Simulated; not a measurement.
**InBiTe3: from a guess to a relaxed structure**

Where does this trial cell of InBiTe3 go when cell and atoms are let free?

Computed with an electronic-structure code (DFT PBE, scalar-relativistic, plane waves, PAW, unless a step's input says otherwise).

1 further run of the same task is left out (it didn't finish).

### 1 The starting structure

Symmetry: P-6m2, No. 187, hexagonal system. Conventional cell: a = 4.263 Å, b = 4.263 Å, c = 10.518 Å, α = 90.00°, β = 90.00°, γ = 120.00°. Around In (site symmetry -6m2) lie 3 Bi at 2.46 Å. Bi (site symmetry -6m2) is surrounded by 3 In at 2.46 Å and 2 Te at 3.34 Å. Te (site symmetry 3m) is surrounded by 3 Te at 3.12 Å and 1 Bi at 3.34 Å. Te (site symmetry -6m2) has 6 Te at 3.12 Å in its first shell of neighbours.

Coordinates:

```cif
data_structure
_symmetry_space_group_name_H-M 'P 1'
_symmetry_Int_Tables_number 1
_cell_length_a 4.2626
_cell_length_b 4.2626
_cell_length_c 10.5185
_cell_angle_alpha 90.000
_cell_angle_beta 90.000
_cell_angle_gamma 120.000
_cell_volume 165.51
loop_
_atom_site_label
_atom_site_type_symbol
_atom_site_fract_x
_atom_site_fract_y
_atom_site_fract_z
_atom_site_occupancy
In1 In 0.33333 0.66667 0.50000 1
Bi1 Bi 0.66667 0.33333 0.50000 1
Te1 Te 0.66667 0.33333 0.18281 1
Te2 Te 0.66667 0.33333 0.81719 1
Te3 Te 0.33333 0.66667 0.00000 1
```

Recipe of the guess: random cell by space group and Wyckoff sites (P-6m2, No. 187). Lengths come from tabulated atomic sizes and are only a guess.

### 2 Probe: one point on a coarse mesh

The input, input.yaml:

```yaml
crystal:
  lattice:
    - [4.26259856, 0.0, 0.0]
    - [-2.13129928, 3.69151864, 0.0]
    - [0.0, 0.0, 10.51845038]
  atoms:
    - { symbol: In, position: [0.33333333, 0.66666667, 0.5] }
    - { symbol: Bi, position: [0.66666667, 0.33333333, 0.5] }
    - { symbol: Te, position: [0.66666667, 0.33333333, 0.18280535] }
    - { symbol: Te, position: [0.66666667, 0.33333333, 0.81719465] }
    - { symbol: Te, position: [0.33333333, 0.66666667, 0.0] }
basis:
  ecutwfc: 420
kpoints:
  mp_grid: { grid: [6, 6, 2] }
hamiltonian:
  xc: pbe
scf:
  occupations: { method: gaussian, width: 0.1 }
  lower_state_search: "off"
output:
  forces: true
  stress: true
  eigenvalues: true
```

Run with:

```console
dft run input.yaml --threads 1 --pin off --max-ram 2560MiB --backend cpu --events-out ev --progress --plain --runs-dir out
```

What it wrote, cut to the lines that bear on the results:

```text
[...]
SCF converged after 8 iterations
Free energy (F): -38930.260549 eV
[...]
E sigma→0 (E₀):  -38930.247050 eV
Entropy (-TS):   -0.026997 eV (-5.399 meV/atom)
Fermi energy:    9.500664 eV
[...]
--- Forces (eV/Å), atoms counted from 1 ---
  atom   1  In     0.00000000     0.00000000    -0.00000000
  atom   2  Bi     0.00000000    -0.00000000     0.00000000
  atom   3  Te    -0.00000000     0.00000000     0.31113722
  atom   4  Te    -0.00000000    -0.00000000    -0.31113722
  atom   5  Te     0.00000000    -0.00000000     0.00000000
[...]
--- Stress (GPa, compression-positive) ---
       17.190826       0.000000      -0.000000
        0.000000      17.190826       0.000000
       -0.000000       0.000000       2.288097
  P = ⅓ Tr σ = 12.2232 GPa (122.232 kbar)
--- Band table (eV; the first three rows and the last of 14) ---
[...]
```

Run time: 20 s. Hardware: 1 thread of Intel Xeon at 2.50GHz (Skylake/Cascade Lake), shared host; peak memory 0.44 GiB.

From the probe: pressure 12.2 GPa, largest force 0.31 eV/Å, gap on this mesh none (metal). A cheap, loose relaxation comes first.

### 3 Coarse relaxation

Edit input.yaml of step 2 so:

```diff
@@ -24 +24,6 @@
   eigenvalues: true
+relax:
+  adjacent_minimum: "off"
+  f_tol: 0.04
+  max_steps: 70
+  cell: { stress_tol: 0.4 }
```

Run with:

```console
dft run input.yaml --threads 1 --pin off --max-ram 2560MiB --backend cpu --events-out ev --progress --plain --runs-dir out
```

What it wrote:

```text
Warning: RAYON_NUM_THREADS=1 ignored (pool sized by the plan → 1); use --threads N
Engine: dft, x86_64-unknown-linux-gnu
Pseudopotentials: kind: paw
Pseudopotential: In, paw, valence charge 13, recommended cutoff 420 eV (normal), In.paw
Pseudopotential: Bi, paw, valence charge 15, recommended cutoff 420 eV (normal), Bi.paw
Pseudopotential: Te, paw, valence charge 16, recommended cutoff 420 eV (normal), Te.paw
Functional definition: PBE
  parameter kappa = 0.804
  parameter beta = 0.06672455060314922
  exchange = pbe_x(kappa = kappa, mu = beta*pi^2/3)
  correlation = pbe_c(beta = beta)
Crystal: 5 atoms, lattice volume = 165.513 Å³
Basis set: ecut = 420 eV, 3221 PW (Γ), exchange–correlation on 60×60×144 points (8 copies of the dense FFT grid, shifted against one another)
Bands: 46, of which v1, the nominal top of the filled ones, is band 38 counted from 1 (37 counted from 0)
Symmetry: 12 space group operations
Space group: P-6m2 (ITA 187), of the structure as read, at distance tolerance 5.5e-5 Å
k-points: 14 of 72 (time reversal used)
Non-local potential: In, projectors of the file, l = 0: 2, l = 1: 2, l = 2: 2, l = 3: 2
Non-local potential: Bi, projectors of the file, l = 0: 2, l = 1: 2, l = 2: 2, l = 3: 2
Non-local potential: Te, projectors of the file, l = 0: 2, l = 1: 2, l = 2: 2, l = 3: 2
PAW form: soft (Blöchl's): semilocal exchange-correlation on the pseudo side does not see the compensation charge
PAW one-centre angular grid: In, 590 points (default); XC on 64 Gauss nodes
PAW one-centre angular grid: Bi, 590 points (default); XC on 64 Gauss nodes
PAW one-centre angular grid: Te, 590 points (default); XC on 64 Gauss nodes
Initial density: superposition of atomic densities (neutral atoms: chi_scale 0, normalization atom), corrected by the library's trained network
Initial wavefunctions: pseudopotential atomic-orbital guess
Functional: x = pbe(κ = 0.804, μ = 0.2195149727645171), c = pbe(β = 0.06672455060314922)
SCF iter   1: F=—  HF=-38930.264909 eV  |F-HF|=—  |Δ(HF+E_count)|=         —  Δρ=2.97e-3  dr2=4.15e-2  ethr=1.77e-3  ⟨swp⟩=9.3  Hψ=2967  notcnv=0
preconditioner: auto → LDOS  [metal: Δε(μ)=0.069 eV  Ē_g=11.468 eV  σ=0.100 eV  W_gap=0.34  n_scr=38 (ndim 8)  ℏωp=17.3 eV  f_vac=0.035  D(μ)=4.95/eV (n_scr^D=36)  β→1.0]
SCF iter   2: F=—  HF=-38930.261586 eV  |F-HF|=—  |Δ(HF+E_count)|=   3.32e-3  Δρ=1.24e-3  dr2=7.43e-3  ethr=5.45e-5  ⟨swp⟩=2.0  Hψ=845  notcnv=0
SCF iter   3: F=—  HF=-38930.260835 eV  |F-HF|=—  |Δ(HF+E_count)|=   7.51e-4  Δρ=5.18e-4  dr2=1.03e-3  ethr=9.77e-6  ⟨swp⟩=2.3  Hψ=861  notcnv=0
SCF iter   4: F=—  HF=-38930.260588 eV  |F-HF|=—  |Δ(HF+E_count)|=   2.47e-4  Δρ=1.78e-4  dr2=7.64e-5  ethr=1.36e-6  ⟨swp⟩=2.0  Hψ=1147  notcnv=0
SCF iter   5: F=—  HF=-38930.260551 eV  |F-HF|=—  |Δ(HF+E_count)|=   3.70e-5  Δρ=8.47e-5  dr2=1.56e-5  ethr=1.01e-7  ⟨swp⟩=2.0  Hψ=1085  notcnv=0
SCF iter   6: F=—  HF=-38930.260549 eV  |F-HF|=—  |Δ(HF+E_count)|=   2.20e-6  Δρ=2.14e-5  dr2=1.53e-6  ethr=2.06e-8  ⟨swp⟩=2.0  Hψ=1082  notcnv=0
SCF iter   7: F=—  HF=-38930.260549 eV  |F-HF|=—  |Δ(HF+E_count)|=   3.94e-7  Δρ=6.10e-6  dr2=1.01e-7  ethr=1.32e-10  ⟨swp⟩=10.4  Hψ=3676  notcnv=0
SCF iter   8: F=-38930.260549 eV  HF=-38930.260549 eV  |F-HF|=9.92e-9  |Δ(HF+E_count)|=   3.82e-8  Δρ=3.21e-6  dr2=1.93e-8  ethr=1.32e-10  ⟨swp⟩=5.0  Hψ=2102  notcnv=0
SCF 1 converged in 8 iterations: F = -38930.260549 eV  dr2 = 1.93e-8
relax step   1: F+E_penalty+E_count = -38930.26054897 eV  Δ(F+E_penalty+E_count) = +0.000e0 eV  max|allowed force component| = 3.111e-1 eV/Å  Δτ_max = 0.0000 Å  P = +12.223 GPa  Ω = 165.513 Å³  (8 SCF iters, dr2 threshold 1.00e-7 eV, accepted)
Crystal: 5 atoms, lattice volume = 182.853 Å³
Basis set: ecut = 420 eV, 3593 PW (Γ), exchange–correlation on 60×60×144 points (8 copies of the dense FFT grid, shifted against one another)
Initial density: handed on by an earlier stage of this run
Initial wavefunctions: those handed on with the density
iter 1 solved again at ethr=9.04e-4 eV; its pass at ethr=3.10e-3 eV (dr2=6.87e-1 eV) is discarded
SCF iter   1: F=—  HF=-38931.603930 eV  |F-HF|=—  |Δ(HF+E_count)|=         —  Δρ=5.31e-3  dr2=6.86e-1  ethr=9.04e-4  ⟨swp⟩=1.0  Hψ=3522  notcnv=0
preconditioner: auto → LDOS  [metal: Δε(μ)=0.101 eV  Ē_g=11.001 eV  σ=0.100 eV  W_gap=0.43  n_scr=36 (ndim 8)  ℏωp=16.5 eV  f_vac=0.074  D(μ)=3.59/eV (n_scr^D=24)  β→1.0]
SCF iter   2: F=—  HF=-38931.531309 eV  |F-HF|=—  |Δ(HF+E_count)|=   7.26e-2  Δρ=3.14e-3  dr2=4.12e-2  ethr=9.02e-4  ⟨swp⟩=3.2  Hψ=869  notcnv=0
SCF iter   3: F=—  HF=-38931.526806 eV  |F-HF|=—  |Δ(HF+E_count)|=   4.50e-3  Δρ=1.73e-3  dr2=2.82e-2  ethr=5.42e-5  ⟨swp⟩=2.1  Hψ=1284  notcnv=0  defer=2
SCF iter   4: F=—  HF=-38931.523794 eV  |F-HF|=—  |Δ(HF+E_count)|=   3.01e-3  Δρ=5.27e-4  dr2=4.90e-3  ethr=3.71e-5  ⟨swp⟩=1.3  Hψ=624  notcnv=0  defer=2
SCF iter   5: F=—  HF=-38931.523512 eV  |F-HF|=—  |Δ(HF+E_count)|=   2.83e-4  Δρ=1.44e-4  dr2=7.69e-5  ethr=6.45e-6  ⟨swp⟩=1.9  Hψ=674  notcnv=0  defer=2
SCF iter   6: F=—  HF=-38931.523509 eV  |F-HF|=—  |Δ(HF+E_count)|=   2.82e-6  Δρ=5.24e-5  dr2=8.54e-6  ethr=1.01e-7  ⟨swp⟩=2.1  Hψ=1084  notcnv=0  defer=2
SCF iter   7: F=—  HF=-38931.523512 eV  |F-HF|=—  |Δ(HF+E_count)|=   3.59e-6  Δρ=2.51e-5  dr2=1.78e-6  ethr=1.12e-8  ⟨swp⟩=2.0  Hψ=885  notcnv=0  defer=2
SCF iter   8: F=-38931.523512 eV  HF=-38931.523513 eV  |F-HF|=2.35e-7  |Δ(HF+E_count)|=   2.29e-7  Δρ=8.45e-6  dr2=4.47e-7  ethr=6.58e-10  ⟨swp⟩=11.1  Hψ=3119  notcnv=0
SCF 2 converged in 8 iterations: F = -38931.523512 eV  dr2 = 4.47e-7
relax step   2: F+E_penalty+E_count = -38931.52351237 eV  Δ(F+E_penalty+E_count) = -1.263e0 eV  max|allowed force component| = 6.186e-2 eV/Å  Δτ_max = 0.0007 Å  P = +5.055 GPa  Ω = 182.853 Å³  energy of the carried Pulay correction = -3.337e-3 eV  (8 SCF iters, dr2 threshold 5.00e-7 eV, accepted)
Crystal: 5 atoms, lattice volume = 195.474 Å³
Basis set: ecut = 420 eV, 3797 PW (Γ), exchange–correlation on 60×60×144 points (8 copies of the dense FFT grid, shifted against one another)
iter 1 solved again at ethr=9.50e-5 eV; its pass at ethr=3.10e-3 eV (dr2=7.22e-2 eV) is discarded
SCF iter   1: F=—  HF=-38932.167731 eV  |F-HF|=—  |Δ(HF+E_count)|=         —  Δρ=2.93e-3  dr2=7.19e-2  ethr=9.50e-5  ⟨swp⟩=1.2  Hψ=3873  notcnv=0
preconditioner: auto → LDOS  [metal: Δε(μ)=0.061 eV  Ē_g=10.707 eV  σ=0.100 eV  W_gap=0.34  n_scr=36 (ndim 8)  ℏωp=15.9 eV  f_vac=0.100  D(μ)=3.34/eV (n_scr^D=22)  β→1.0]
SCF iter   2: F=—  HF=-38932.164189 eV  |F-HF|=—  |Δ(HF+E_count)|=   3.54e-3  Δρ=1.79e-3  dr2=1.34e-2  ethr=9.47e-5  ⟨swp⟩=2.0  Hψ=921  notcnv=0
SCF iter   3: F=—  HF=-38932.162319 eV  |F-HF|=—  |Δ(HF+E_count)|=   1.87e-3  Δρ=7.69e-4  dr2=2.46e-3  ethr=1.76e-5  ⟨swp⟩=2.0  Hψ=1115  notcnv=0
SCF iter   4: F=—  HF=-38932.161896 eV  |F-HF|=—  |Δ(HF+E_count)|=   4.23e-4  Δρ=1.66e-4  dr2=8.92e-5  ethr=3.23e-6  ⟨swp⟩=2.0  Hψ=1111  notcnv=0
SCF iter   5: F=—  HF=-38932.161930 eV  |F-HF|=—  |Δ(HF+E_count)|=   3.33e-5  Δρ=7.71e-5  dr2=1.95e-5  ethr=1.17e-7  ⟨swp⟩=2.0  Hψ=928  notcnv=0
SCF iter   6: F=—  HF=-38932.161944 eV  |F-HF|=—  |Δ(HF+E_count)|=   1.47e-5  Δρ=3.35e-5  dr2=6.92e-6  ethr=2.56e-8  ⟨swp⟩=2.0  Hψ=906  notcnv=0
SCF iter   7: F=-38932.161946 eV  HF=-38932.161946 eV  |F-HF|=1.49e-7  |Δ(HF+E_count)|=   1.08e-6  Δρ=7.89e-6  dr2=1.48e-7  ethr=6.58e-10  ⟨swp⟩=6.1  Hψ=3038  notcnv=0
SCF 3 converged in 7 iterations: F = -38932.161946 eV  dr2 = 1.48e-7
relax step   3: F+E_penalty+E_count = -38932.16194570 eV  Δ(F+E_penalty+E_count) = -6.384e-1 eV  max|allowed force component| = 2.863e-2 eV/Å  Δτ_max = 0.0354 Å  P = +2.205 GPa  Ω = 195.474 Å³  energy of the carried Pulay correction = -5.566e-3 eV  (7 SCF iters, dr2 threshold 5.00e-7 eV, accepted)
[... 13 lines left out ...]
relax step   4: F+E_penalty+E_count = -38932.40239060 eV  Δ(F+E_penalty+E_count) = -2.404e-1 eV  max|allowed force component| = 7.006e-2 eV/Å  Δτ_max = 0.0176 Å  P = +0.256 GPa  Ω = 204.927 Å³  energy of the carried Pulay correction = -7.137e-3 eV  (8 SCF iters, dr2 threshold 5.00e-7 eV, accepted)
[... 11 lines left out ...]
relax step   5: F+E_penalty+E_count = -38932.40448666 eV  Δ(F+E_penalty+E_count) = -2.096e-3 eV  max|allowed force component| = 4.625e-2 eV/Å  Δτ_max = 0.0162 Å  P = +0.180 GPa  Ω = 205.125 Å³  energy of the carried Pulay correction = -7.169e-3 eV  (6 SCF iters, dr2 threshold 3.07e-7 eV, accepted)
[... 10 lines left out ...]
relax step   6: F+E_penalty+E_count = -38932.40538453 eV  Δ(F+E_penalty+E_count) = -8.979e-4 eV  max|allowed force component| = 1.193e-2 eV/Å  Δτ_max = 0.0088 Å  P = +0.000 GPa  Ω = 206.203 Å³  energy of the carried Pulay correction = -7.343e-3 eV  (5 SCF iters, dr2 threshold 1.34e-7 eV, accepted)
[... 12 lines left out ...]
relax step   7: F+E_penalty+E_count = -38932.44498202 eV  Δ(F+E_penalty+E_count) = -3.960e-2 eV  max|allowed force component| = 1.225e-2 eV/Å  Δτ_max = 0.0000 Å  P = +0.404 GPa  Ω = 206.203 Å³  stress off target by 5.76e-1 GPa  SCF on the basis re-selected at this cell (its energy is not comparable with the rows above)  (7 SCF iters)
[... 11 lines left out ...]
relax step   8: F+E_penalty+E_count = -38932.45144000 eV  Δ(F+E_penalty+E_count) = -6.458e-3 eV  max|allowed force component| = 6.989e-3 eV/Å  Δτ_max = 0.0007 Å  P = +0.111 GPa  Ω = 208.325 Å³  energy of the carried Pulay correction = -3.036e-4 eV  (5 SCF iters, dr2 threshold 5.00e-7 eV, accepted)
iter 1 solved again at ethr=1.07e-7 eV; its pass at ethr=3.10e-3 eV (dr2=8.12e-5 eV) is discarded
SCF iter   1: F=—  HF=-38932.450832 eV  |F-HF|=—  |Δ(HF+E_count)|=         —  Δρ=8.95e-5  dr2=6.45e-7  ethr=1.07e-7  ⟨swp⟩=4.5  Hψ=4786  notcnv=0
preconditioner: auto → LDOS  [metal: Δε(μ)=0.102 eV  Ē_g=10.414 eV  σ=0.100 eV  W_gap=0.45  n_scr=36 (ndim 8)  ℏωp=15.4 eV  f_vac=0.131  D(μ)=4.38/eV (n_scr^D=36)  β→1.0]
SCF iter   2: F=—  HF=-38932.451749 eV  |F-HF|=—  |Δ(HF+E_count)|=   9.17e-4  Δρ=8.59e-6  dr2=4.13e-7  ethr=8.49e-10  ⟨swp⟩=2.7  Hψ=1193  notcnv=0
SCF iter   3: F=—  HF=-38932.451749 eV  |F-HF|=—  |Δ(HF+E_count)|=   5.91e-8  Δρ=4.12e-6  dr2=1.04e-7  ethr=5.44e-10  ⟨swp⟩=2.1  Hψ=926  notcnv=0
SCF iter   4: F=—  HF=-38932.451749 eV  |F-HF|=—  |Δ(HF+E_count)|=   1.06e-7  Δρ=3.57e-6  dr2=4.76e-8  ethr=1.37e-10  ⟨swp⟩=2.0  Hψ=1114  notcnv=0
SCF iter   5: F=-38932.451749 eV  HF=-38932.451749 eV  |F-HF|=1.71e-9  |Δ(HF+E_count)|=   3.19e-9  Δρ=6.99e-7  dr2=1.53e-9  ethr=4.21e-12  ⟨swp⟩=6.4  Hψ=3167  notcnv=0
SCF 9 converged in 5 iterations: F = -38932.451749 eV  dr2 = 1.53e-9
relax step   9: F+E_penalty+E_count = -38932.45174946 eV  Δ(F+E_penalty+E_count) = -3.095e-4 eV  max|allowed force component| = 6.961e-3 eV/Å  Δτ_max = 0.0000 Å  P = +0.111 GPa  Ω = 208.325 Å³  stress off target by 1.87e-1 GPa  SCF on the basis re-selected at this cell (its energy is not comparable with the rows above)  (5 SCF iters)
basis re-selected at this cell: Δ(F+E_penalty+E_count) = -3.095e-4 eV, ΔP = -0.001 GPa vs the last step (what re-selecting the basis moved, of the pressure what is left beyond the Pulay correction that the steps carried, after the strain that the cell walked since its last selection, with what the two solves' SCF thresholds leave and, on support functions, any second-order correction that the steps lacked; it is no measure of the basis error at this ecutwfc). This SCF's stress stands 1.87e-1 GPa from its target on what of the cell is left free (relax.cell.stress_tol is 4.00e-1 GPa) and its largest allowed force component is 6.96e-3 eV/Å (relax.f_tol is 4.00e-2 eV/Å): within both
SCF converged after 5 iterations
Free energy (F): -38932.451749 eV
Harris-Foulkes:  -38932.451749 eV  (|F-HF|=1.71e-9)
Internal energy: -38932.429827 eV  (E = F + TS)
E sigma→0 (E₀):  -38932.440788 eV
Entropy (-TS):   -0.021923 eV (-4.385 meV/atom)
Fermi energy:    6.323966 eV
--- Per-component energies (eV) ---
  E_band       = -1145.862798
  E_kinetic    = 1080.974315
  E_local      = -7915.491814  (includes V_loc(G=0)·N_el)
  E_nonlocal   = -6.067526
  E_hartree    = 3984.533204
  E_xc         = -736.241580
  E_vxc        = -551.130346  (∫ρ·V_xc dr)
  E_paw        = -28801.258155  (= ΣΔE_a)
  E_vpaw       = -1723.210838  (= ΣTr[D̂ρ^β])
  E_aug_tail   = -0.000984  (compensation charges beyond the density's cutoff)
  E_ewald      = -6538.877286
  E_smearing   = -0.021923  (= −TS)
  E_closure    = -0.000000  (closes the sum)
  Σ components = -38932.451749   (vs F -38932.451749, Δ=0.00e0)
--- Forces (eV/Å), atoms counted from 1 ---
  atom   1  In     0.00000000    -0.00000000    -0.00000000
  atom   2  Bi     0.00000000    -0.00000000    -0.00000000
  atom   3  Te    -0.00000000     0.00000000    -0.00696082
  atom   4  Te     0.00000000     0.00000000     0.00696082
  atom   5  Te    -0.00000000    -0.00000000    -0.00000000
  max |Σ_I F_I| component: 1.05e-16 eV/Å
--- Stress (GPa, compression-positive) ---
        0.186608       0.000000      -0.000000
        0.000000       0.186608       0.000000
       -0.000000       0.000000      -0.040275
  P = ⅓ Tr σ = 0.1110 GPa (1.110 kbar)
--- Band table (eV; the first three rows and the last of 14) ---
  k-point 0: bands = ["-31.2202", "-31.2047", "-31.2047", "-31.1820", "-31.1820", "-30.4717", "-30.4614", "-30.4535", "-30.4535", "-30.4511", "-30.4511", "-30.4192", "-30.4192", "-30.4188", "-30.4188", "-16.7537", "-16.7462", "-16.7462", "-16.7199", "-16.7199", "-8.8645", "-8.7907", "-8.7907", "-8.7560", "-8.7560", "-6.1301", "-5.2829", "-4.2919", "-2.9438", "2.9377", "3.4596", "3.5411", "3.5411", "4.0958", "4.8266", "4.8266", "4.9543", "5.3885", "5.3885", "6.3490", "6.3490", "8.5250", "9.2078", "9.2078", "10.0300", "10.7090"]
  k-point 1: bands = ["-31.2202", "-31.2047", "-31.2047", "-31.1820", "-31.1820", "-30.4715", "-30.4615", "-30.4536", "-30.4536", "-30.4511", "-30.4511", "-30.4192", "-30.4192", "-30.4188", "-30.4188", "-16.7537", "-16.7462", "-16.7462", "-16.7199", "-16.7199", "-8.8645", "-8.7906", "-8.7906", "-8.7560", "-8.7560", "-5.9679", "-5.6570", "-3.7763", "-3.2438", "2.4028", "3.3975", "3.6053", "3.6053", "4.5152", "4.5152", "4.5557", "5.8527", "5.8527", "6.1699", "6.1699", "6.5588", "6.8256", "9.0355", "9.1613", "9.1613", "11.3867"]
  k-point 2: bands = ["-31.2202", "-31.2047", "-31.2046", "-31.1820", "-31.1820", "-30.4716", "-30.4614", "-30.4536", "-30.4536", "-30.4511", "-30.4511", "-30.4192", "-30.4191", "-30.4188", "-30.4188", "-16.7532", "-16.7474", "-16.7465", "-16.7200", "-16.7200", "-8.8620", "-8.7903", "-8.7813", "-8.7583", "-8.7559", "-6.0013", "-5.1721", "-4.2426", "-3.1432", "2.1442", "3.0500", "3.1262", "3.3253", "4.0228", "4.5399", "4.6007", "5.2991", "5.8517", "6.2290", "6.3542", "6.6375", "8.2965", "9.1195", "9.9098", "9.9373", "11.3754"]
  k-point 13: bands = ["-31.2201", "-31.2047", "-31.2045", "-31.1819", "-31.1818", "-30.4715", "-30.4614", "-30.4538", "-30.4537", "-30.4512", "-30.4511", "-30.4191", "-30.4189", "-30.4189", "-30.4188", "-16.7524", "-16.7494", "-16.7489", "-16.7211", "-16.7199", "-8.8533", "-8.7993", "-8.7652", "-8.7562", "-8.7382", "-5.1187", "-4.7890", "-4.6640", "-3.4509", "0.1641", "1.9485", "2.2834", "2.6860", "2.9431", "4.7499", "4.8379", "5.7500", "6.1918", "6.9148", "7.3720", "7.8438", "8.2826", "9.2509", "9.7845", "11.1143", "11.5450"]
--- Relaxed structure (7 steps of the walk, 7 accepted, 2 SCFs on fresh bases) ---
  F+E_penalty+E_count = -38932.45174946 eV   max|allowed force component| = 6.961e-3 eV/Å   (the final SCF, on the basis selected at the relaxed cell)
  cell:  # Å, volume = 208.3250 Å³
    - [4.945112949619059, -1.515154178138392e-32, -2.7910734860444064e-33]
    - [-2.4725564748095294, 4.282593438953502, 6.511089002580592e-18]
    - [-6.887293643315301e-33, 1.855240980221704e-17, 9.83689942912911]
  atoms:
    - { symbol: In, position: [0.33333333333333337, 0.6666666666666667, 0.5] }
    - { symbol: Bi, position: [0.6666666666666666, 0.3333333333333334, 0.5] }
    - { symbol: Te, position: [0.6666666666666666, 0.3333333333333334, 0.1784653525805707] }
    - { symbol: Te, position: [0.6666666666666666, 0.3333333333333334, 0.821534647419429] }
    - { symbol: Te, position: [0.33333333333333337, 0.6666666666666667, 1.925929944387236e-34] }
```

It took 3 min on 1 thread of Intel Xeon at 2.50GHz (Skylake/Cascade Lake), shared host; peak memory 0.52 GiB.

Relaxation path:

| step | energy from step 1 (eV/cell) | largest force component (eV/Å) | pressure (GPa) | volume (Å³) |
| --- | --- | --- | --- | --- |
| 1 | 0.0000 | 0.3111 | 12.22 | 165.51 |
| 2 | -1.2630 | 0.0619 | 5.06 | 182.85 |
| 3 | -1.9014 | 0.0286 | 2.20 | 195.47 |
| 4 | -2.1418 | 0.0701 | 0.26 | 204.93 |
| 5 | -2.1439 | 0.0462 | 0.18 | 205.13 |
| 6 | -2.1448 | 0.0119 | 0.00 | 206.20 |
| 7 | -2.1844 | 0.0123 | 0.40 | 206.20 |
| 8 | -2.1909 | 0.0070 | 0.11 | 208.32 |
| 9 | -2.1912 | 0.0070 | 0.11 | 208.32 |

Step 1 is the start. Steps 7, 9 each repeat the geometry before them on a plane-wave basis chosen anew, so the energy can jump there without any move.

|  | before | after | change |
| --- | --- | --- | --- |
| a (Å) | 4.263 | 4.945 | +16.0 % |
| b (Å) | 4.263 | 4.945 | +16.0 % |
| c (Å) | 10.518 | 9.837 | -6.5 % |
| volume (Å³/atom) | 33.10 | 41.66 | +25.9 % |
| shortest distance (Å) | 2.461 | 2.855 | +16.0 % |
| space group (0.01 Å) | P-6m2 | P-6m2 | same |

The run keeps the 12 symmetry operations of the start, so it could not have lowered the symmetry.

(Part 1 of 2 ends here.)
